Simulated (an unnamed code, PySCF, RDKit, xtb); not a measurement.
# Which structure has the formula CHBNSe+?, part 2 of 2

Only the formula CHBNSe+ is given (charge +1). Aim: find the structure of lowest free energy at 298.15 K, then its properties.

xtb, the unnamed code and PySCF; isolated molecules. Earlier steps stand in the parts before.

### Step 12. Density, orbitals and dipole (PBE0/def2-TZVPD)

The input, input.yaml:

```yaml
crystal:
  periodic: [false, false, false]
  atoms:
    - symbol: C
      position_ang: [0.000000, 0.000000, -1.386695]
    - symbol: B
      position_ang: [0.000000, 0.000000, 1.182383]
    - symbol: "N"
      position_ang: [0.000000, 0.000000, -0.231555]
    - symbol: Se
      position_ang: [0.000000, 0.000000, 2.904728]
    - symbol: H
      position_ang: [0.000000, 0.000000, -2.468861]
basis:
  gaussian:
    orbitals: def2-TZVPD
total_charge: 1
hamiltonian:
  xc: {name: PBE0}
output: {forces: true, orbitals: {seedname: orbitals}}
```

Started as:

```console
$ dft run input.yaml --threads 1 --pin off --max-ram 2610MiB --events-out events.jsonl --progress --plain --runs-dir runs
```

The program printed, cut to the lines that bear on the results:

```text
Warning: RAYON_NUM_THREADS=1 ignored (pool sized by the plan → 1); use --threads N
Functional definition: PBE0
  name "PBE0"
[...]
1022 factors; their error is unknown
[...]
mean field -68549.94081908 eV, -2519.1638602825 hartree, gradient 1.5e-5 eV, S^2 0.000000; 0 other end points of the search recorded, 0 dependent functions left out
[...]
reference -68549.94084985 eV, -2519.1638614134 hartree; 26, 26 occupied and 151, 151 virtual orbitals, 1022 factors
Total energy: -68549.94084985 eV, -2519.1638614134 hartree
Atom 0 at     0.000000     0.000000    -1.386695 Å, force     0.000000     0.000000     1.351231 eV/Å
Atom 1 at     0.000000     0.000000     1.182383 Å, force    -0.000000     0.000000     0.451687 eV/Å
Atom 2 at     0.000000     0.000000    -0.231555 Å, force    -0.000000    -0.000000    -1.300757 eV/Å
Atom 3 at     0.000000     0.000000     2.904728 Å, force    -0.000000    -0.000000    -0.547838 eV/Å
Atom 4 at     0.000000     0.000000    -2.468861 Å, force    -0.000000    -0.000000     0.045677 eV/Å
Dipole moment:    -0.000000    -0.000000    -2.000197 e Å
```

Run time: 16 s. Hardware: 1 thread of AMD EPYC (Zen 3), shared host.

### Step 13. Frequencies after a tight-binding relaxation (GFN2-xTB)

The input, start.xyz:

```xyz
5
c981a
C      0.000000     0.000000    -1.386695
B      0.000000     0.000000     1.182383
N      0.000000     0.000000    -0.231555
Se     0.000000     0.000000     2.904728
H      0.000000     0.000000    -2.468861
```

Started as:

```console
$ xtb start.xyz --gfn 2 --ohess tight --chrg 1
```

The program printed, cut to the lines that bear on the results:

```text
* xtb version 6.7.1
[...]
          :  # basis functions                  23          :
[...]
          :  # electrons                        18          :
[...]
          :  Hamiltonian                  GFN2-xTB          :
[...]
          :  net charge                          1          :
          :  unpaired electrons                  0          :
[...]
   *** convergence criteria satisfied after 15 iterations ***
[...]
   *** GEOMETRY OPTIMIZATION CONVERGED AFTER 5 ITERATIONS ***
[...]
   *** convergence criteria satisfied after 3 iterations ***
[...]
         ::                     SUMMARY                     ::
         :::::::::::::::::::::::::::::::::::::::::::::::::::::
         :: total energy              -9.500030747803 Eh    ::
         :: gradient norm              0.000369226802 Eh/a0 ::
         :: HOMO-LUMO gap              2.247602929332 eV    ::
         ::.................................................::
         :: SCC energy                -9.675650890915 Eh    ::
         :: -> isotropic ES            0.119240611018 Eh    ::
         :: -> anisotropic ES         -0.014982749197 Eh    ::
         :: -> anisotropic XC          0.021165063491 Eh    ::
         :: -> dispersion             -0.002395099763 Eh    ::
         :: repulsion energy           0.175620143112 Eh    ::
         :: add. restraining           0.000000000000 Eh    ::
         :: total charge               1.000000000000 e     ::
         :::::::::::::::::::::::::::::::::::::::::::::::::::::
[...]
         9        2.0000           -0.6001741             -16.3316 (HOMO)
        10                         -0.5175763             -14.0840 (LUMO)
[...]
     #   Z          covCN         q      C6AA      α(0)
     1   6 C        1.842     0.096    28.752     8.662
     2   5 B        1.752     0.194    38.377    13.053
     3   7 N        1.753     0.119    19.783     6.584
     4  34 Se       0.909     0.362   215.373    25.720
     5   1 H        0.927     0.229     0.965     1.536
[...]
          | TOTAL ENERGY               -9.500030747803 Eh   |
          | TOTAL ENTHALPY             -9.472052705650 Eh   |
          | TOTAL FREE ENERGY          -9.503947347396 Eh   |
          | GRADIENT NORM               0.000369212150 Eh/α |
[...]
```

### Step 14. Electronic excitations (TD-B3LYP/def2-SVPD)

An in-house driver calls PySCF's response routines at TD-B3LYP/def2-SVPD; it has no typed input.

The program printed:

```text
coarse grid: 25288 points
cycle   1  E = -2519.1328553830  dE =  6.704e-02  |g| = 4.212e-01  |ddm| = 5.119e+00
cycle   2  E = -2517.6219650243  dE =  1.511e+00  |g| = 1.924e+00  |ddm| = 2.565e+00
cycle   3  E = -2519.1793115817  dE = -1.557e+00  |g| = 3.564e-01  |ddm| = 1.989e+00
cycle   4  E = -2519.2159129862  dE = -3.660e-02  |g| = 1.006e-01  |ddm| = 4.527e-01
cycle   5  E = -2519.2182778585  dE = -2.365e-03  |g| = 4.803e-02  |ddm| = 1.860e-01
cycle   6  E = -2519.2190365314  dE = -7.587e-04  |g| = 2.170e-02  |ddm| = 6.055e-02
cycle   7  E = -2519.2191017444  dE = -6.521e-05  |g| = 1.394e-02  |ddm| = 2.565e-02
cycle   8  E = -2519.2191674089  dE = -6.566e-05  |g| = 5.848e-04  |ddm| = 1.580e-02
cycle   9  E = -2519.2191675679  dE = -1.590e-07  |g| = 9.633e-05  |ddm| = 1.552e-03
final grid: 51856 points
cycle  10  E = -2519.2191633293  dE =  9.636e-09  |g| = 1.868e-04  |ddm| = 8.035e-04
cycle  11  E = -2519.2191632274  dE =  1.019e-07  |g| = 5.471e-04  |ddm| = 1.001e-03
cycle  12  E = -2519.2191633422  dE = -1.148e-07  |g| = 5.195e-05  |ddm| = 7.579e-04
cycle  13  E = -2519.2191633427  dE = -4.602e-10  |g| = 2.060e-05  |ddm| = 8.178e-05
converged SCF energy = -2519.2191633427

Static polarisability (au): isotropic 60.168, principal 34.983 34.983 110.537

Singlet excitations
state   eV       nm        f      main configurations
  1   2.8076    441.6   0.00000   H-1->L+1 0.42, H->L 0.42
  2   2.9981    413.5   0.00000   H->L 0.29, H-1->L+1 0.29, H->L+1 0.20
  3   2.9982    413.5   0.00000   H-1->L 0.29, H->L+1 0.29, H->L 0.20
  4   5.0077    247.6   0.61789   H->L+1 0.39, H-1->L 0.39
  5   5.9019    210.1   0.00828   H-2->L 0.77, H-2->L+1 0.22
  6   5.9019    210.1   0.00828   H-2->L+1 0.77, H-2->L 0.22
  7   6.6296    187.0   0.00000   H->L+2 0.34, H-1->L+3 0.34, H->L+3 0.15
  8   6.7371    184.0   0.00000   H-1->L+3 0.26, H->L+2 0.26, H-1->L+2 0.24

Triplet excitations (Tamm-Dancoff, eV): 2.2260 2.4728 2.4728
```

The roots found:

```csv
excited state,energy (eV),strength
1,2.808,0.0000
2,2.998,0.0000
3,2.998,0.0000
4,5.008,0.6179
5,5.902,0.0083
6,5.902,0.0083
7,6.630,0.0000
8,6.737,0.0000
```

### Step 15. NMR shieldings (GIAO PBE0/pcSseg-1)

An in-house driver calls PySCF's response routines at GIAO PBE0/pcSseg-1; it has no typed input.

The program printed:

```text
coarse grid: 25288 points
cycle   1  E = -2518.7620100666  dE = -1.778e-02  |g| = 7.484e-01  |ddm| = 2.498e+00
cycle   2  E = -2517.7457336758  dE =  1.016e+00  |g| = 1.668e+00  |ddm| = 1.937e+00
cycle   3  E = -2518.8058096241  dE = -1.060e+00  |g| = 4.762e-01  |ddm| = 1.836e+00
cycle   4  E = -2518.8447393514  dE = -3.893e-02  |g| = 1.663e-01  |ddm| = 5.538e-01
cycle   5  E = -2518.8478901931  dE = -3.151e-03  |g| = 1.153e-01  |ddm| = 2.194e-01
cycle   6  E = -2518.8515192417  dE = -3.629e-03  |g| = 2.864e-02  |ddm| = 9.557e-02
cycle   7  E = -2518.8517087558  dE = -1.895e-04  |g| = 1.045e-02  |ddm| = 1.660e-02
cycle   8  E = -2518.8517477068  dE = -3.895e-05  |g| = 1.104e-03  |ddm| = 9.961e-03
cycle   9  E = -2518.8517481565  dE = -4.497e-07  |g| = 2.094e-04  |ddm| = 1.437e-03
final grid: 51856 points
cycle  10  E = -2518.8517368334  dE = -2.494e-09  |g| = 1.949e-04  |ddm| = 3.626e-04
cycle  11  E = -2518.8517368166  dE =  1.676e-08  |g| = 2.772e-04  |ddm| = 3.620e-04
cycle  12  E = -2518.8517368364  dE = -1.976e-08  |g| = 1.293e-04  |ddm| = 3.363e-04
cycle  13  E = -2518.8517368406  dE = -4.260e-09  |g| = 1.736e-05  |ddm| = 1.273e-04
cycle  14  E = -2518.8517368407  dE = -7.276e-11  |g| = 5.455e-06  |ddm| = 1.567e-05
converged SCF energy = -2518.8517368407

GIAO shielding tensors (ppm)
atom      isotropic    diamagn.    paramagn.     s11        s22        s33       span
  0 C       85.169     259.979    -174.810    -10.552    -10.552    276.612    287.163
  1 B       74.129     211.496    -137.366     -2.752     -2.752    227.892    230.643
  2 N       91.920     317.547    -225.627    -37.193    -37.193    350.147    387.341
  3 Se    1646.417    2997.731   -1351.314    967.791    967.791   3003.669   2035.879
  4 H       26.214      25.014       1.200     21.158     21.158     36.327     15.170
```

Isotropic shieldings, averaged over atoms that the bond graph makes equivalent (absolute, not shifts; non-relativistic, which misses 10 ppm and more beside bromine and heavier atoms):

```csv
atoms,shielding (ppm)
C1,85.2
B2,74.1
N3,91.9
Se4,1646.4
H5,26.21
```

### Step 16. One electron fewer at the same geometry (PBE0/def2-TZVPD)

Edit input.yaml of step 12 so:

```diff
@@ -14,7 +14,5 @@
 basis:
-  gaussian:
-    orbitals: def2-TZVPD
-total_charge: 1
-hamiltonian:
-  xc: {name: PBE0}
-output: {forces: true, orbitals: {seedname: orbitals}}
+  gaussian: {orbitals: def2-TZVPD}
+magnetization: {spin_polarized: true, initial_magnetization: 1}
+total_charge: 2
+hamiltonian: {xc: pbe0}
```

Started as:

```console
$ dft run input.yaml --threads 1 --pin off --max-ram 2610MiB --events-out events.jsonl --progress --plain --runs-dir runs
```

The program printed:

```text
Warning: RAYON_NUM_THREADS=1 ignored (pool sized by the plan → 1); use --threads N
[... 2 set-up lines as earlier in the session ...]
  parameter a = 0.25
  parameter kappa = 0.804
  parameter beta = 0.06672455060314922
  exchange = (1 - a)*pbe_x(kappa = kappa, mu = beta*pi^2/3) + a*exact_x
  correlation = pbe_c(beta = beta)
1022 factors; their error is unknown
mean field evaluation 1: about -68503.7378 eV, gradient 7.8e1 eV
mean field evaluation 2: about -68317.0475 eV, gradient 1.6e2 eV
mean field evaluation 4: about -68529.1466 eV, gradient 3.2e1 eV
mean field evaluation 8: about -68534.2713 eV, gradient 2.3e-1 eV
mean field evaluation 16: about -68534.5645 eV, gradient 8.5e-4 eV
mean field -68534.56452858 eV, -2518.5987920290 hartree, gradient 8.8e-5 eV, S^2 0.754890; 0 other end points of the search recorded, 0 dependent functions left out
reference -68534.56455778 eV, -2518.5987931021 hartree; 26, 25 occupied and 151, 152 virtual orbitals, 1022 factors
Total energy: -68534.56455778 eV, -2518.5987931021 hartree
```

Wall time 25 s (1 thread of AMD EPYC (Zen 3), shared host); peak memory 0.45 GiB.

Difference from the parent: 15.38 eV.

### Step 17. One electron more at the same geometry (PBE0/def2-TZVPD)

The input, input.yaml:

```yaml
crystal:
  periodic: [false, false, false]
  atoms:
    - symbol: C
      position_ang: [0.000000, 0.000000, -1.386695]
    - symbol: B
      position_ang: [0.000000, 0.000000, 1.182383]
    - symbol: N
      position_ang: [0.000000, 0.000000, -0.231555]
    - symbol: Se
      position_ang: [0.000000, 0.000000, 2.904728]
    - symbol: H
      position_ang: [0.000000, 0.000000, -2.468861]
basis:
  gaussian:
    orbitals: def2-TZVPD
total_charge: 0
magnetization:
  spin_polarized: true
  initial_magnetization: 1
hamiltonian:
  xc: {name: PBE0}
scf:
  lower_state_search: "off"
```

Started as:

```console
$ dft run input.yaml --threads 1 --pin off --max-ram 2610MiB --events-out events.jsonl --progress --plain --runs-dir runs
```

The program printed, cut to the lines that bear on the results:

```text
Warning: RAYON_NUM_THREADS=1 ignored (pool sized by the plan → 1); use --threads N
[... 2 set-up lines as earlier in the session ...]
[...]
1022 factors; their error is unknown
[...]
mean field -68556.65464935 eV, -2519.4105889942 hartree, gradient 4.1e-6 eV, S^2 0.757964; 0 other end points of the search recorded, 0 dependent functions left out
reference -68556.65469143 eV, -2519.4105905407 hartree; 27, 26 occupied and 150, 151 virtual orbitals, 1022 factors
Total energy: -68556.65469143 eV, -2519.4105905407 hartree
Checks for a lower state left out: stability, starts, cluster_reference, orbital_swaps, neighbouring_geometries, increment
```

It took 19 s on 1 thread of AMD EPYC (Zen 3), shared host.

Parent less the species with the added electron: 6.71 eV.

### Step 18. The triplet at the same geometry (PBE0/def2-TZVPD)

The input, input.yaml:

```yaml
crystal:
  periodic: [false, false, false]
  atoms:
    - {symbol: C, position_ang: [0.000000, 0.000000, -1.386695]}
    - {symbol: B, position_ang: [0.000000, 0.000000, 1.182383]}
    - {symbol: "N", position_ang: [0.000000, 0.000000, -0.231555]}
    - {symbol: Se, position_ang: [0.000000, 0.000000, 2.904728]}
    - {symbol: H, position_ang: [0.000000, 0.000000, -2.468861]}
basis:
  gaussian: {orbitals: def2-TZVPD}
total_charge: 1
hamiltonian: {xc: pbe0}
magnetization: {spin_polarized: true, initial_magnetization: 2}
```

Started as:

```console
$ dft run input.yaml --threads 1 --pin off --max-ram 2610MiB --events-out events.jsonl --progress --plain --runs-dir runs
```

The program printed, cut to the lines that bear on the results:

```text
Warning: RAYON_NUM_THREADS=1 ignored (pool sized by the plan → 1); use --threads N
[... 7 set-up lines as earlier in the session ...]
1022 factors; their error is unknown
mean field evaluation 1: about -68531.2526 eV, gradient 5.7e1 eV
mean field evaluation 2: about -68454.0883 eV, gradient 1.2e2 eV
mean field evaluation 4: about -68544.9281 eV, gradient 2.0e1 eV
mean field evaluation 8: about -68546.8844 eV, gradient 1.7e-1 eV
mean field evaluation 16: about -68547.1785 eV, gradient 4.8e-3 eV
mean field evaluation 32: about -68531.2526 eV, gradient 5.7e1 eV
mean field -68547.49879242 eV, -2519.0741174581 hartree, gradient 9.0e-6 eV, S^2 2.018173; 4 other end points of the search recorded, 0 dependent functions left out
reference -68547.49882589 eV, -2519.0741186879 hartree; 27, 25 occupied and 150, 152 virtual orbitals, 1022 factors
Total energy: -68547.49882589 eV, -2519.0741186879 hartree
```

Wall time 95 s (1 thread of AMD EPYC (Zen 3), shared host); peak memory 0.49 GiB.

It lies 2.44 eV above the singlet.

### Step 19. Stability of the closed-shell solution (PBE0/def2-SVP)

The input, geometry.xyz:

```xyz
5
CHBNSe
C      0.000000     0.000000    -1.386695
B      0.000000     0.000000     1.182383
N      0.000000     0.000000    -0.231555
Se     0.000000     0.000000     2.904728
H      0.000000     0.000000    -2.468861
```

The input, job.py:

```python
# C#[N+]B=[Se]
from pyscf import gto, dft

mol = gto.M(
    atom='geometry.xyz',
    charge=1,
    max_memory=1860,
    verbose=3,
    basis='def2-svp',
)

mf = dft.RKS(mol, xc='pbe0')
mf = mf.density_fit(auxbasis='def2-universal-jkfit')
mf.max_cycle = 100
mf.grids.level = 3
mf.kernel()
if not mf.converged:
    mf = mf.newton().run(mf.mo_coeff, mf.mo_occ)

e_tot = mf.e_tot
print(f'total energy: {e_tot:.8f} hartree')
mo_i, mo_e, stable_i, stable_e = mf.stability(internal=True, external=True, return_status=True)
print('stable: internal', stable_i, 'external', stable_e)
```

Started as:

```console
$ OMP_NUM_THREADS=1 python job.py
```

The program printed:

```text
converged SCF energy = -2518.74280072124
total energy: -2518.74280072 hartree
<class 'pyscf.df.df_jk.DFRKS'> wavefunction is stable in the internal stability analysis
<class 'pyscf.df.df_jk.DFRKS'> wavefunction is stable in the real -> complex stability analysis
<class 'pyscf.df.df_jk.DFRKS'> wavefunction is stable in the RHF/RKS -> UHF/UKS stability analysis
stable: internal True external True
```

### Step 20. Outcome

The summary covers parts 1 to 2.

```
                                               quantity                                                                    value
                                 lowest structure found                                               C#[N+]B=[Se], singlet, C∞v
                                          next finalist                         [NH+]#CB=[Se], singlet, 2.0 kcal/mol higher in G
              share at equilibrium, among the finalists                                                                   96.1 %
                                                 funnel  98 starts, 62 minima at GFN2-xTB, 8 screening runs, 3 relaxed, 3 ranked
harmonic wavenumbers, lowest and highest (B3LYP/6-31G*)                                                        163 and 3379 cm⁻¹
                    rotational constants, same geometry                                                             0.05659 cm⁻¹
                          HOMO energy (PBE0/def2-TZVPD)                                                                -13.15 eV
                          LUMO energy (PBE0/def2-TZVPD)                                                                 -8.72 eV
                        HOMO–LUMO gap (PBE0/def2-TZVPD)                                                                  4.43 eV
                 lowest excitation (TD-B3LYP/def2-SVPD)                                                      2.81 eV (f = 0.000)
    lowest triplet excitation, same level, Tamm-Dancoff                                                                  2.23 eV
                             vertical ionisation energy                                                                 15.38 eV
         vertical recombination energy (electron added)                                                                  6.71 eV
                          vertical triplet less singlet                                                                 +2.44 eV
```

In words: The search ends on `C#[N+]B=[Se]`. The margin, 2.0 kcal/mol, is modest. MP2/def2-TZVPP already puts its bonding pattern lowest among the structures in one piece; GFN2-xTB, HF/STO-3G, r2SCAN-D4/def2-SVP, B3LYP/6-31G* and HF/def2-TZVPP favour the singlet B=[N+]=C=[Se]. A large T1 diagnostic among the finalists warns that one reference determinant may not suffice. It concerns: the winner. The search is not exhaustive (a finite list of starts, one conformer a finalist), so a lower isomer can't be ruled out.
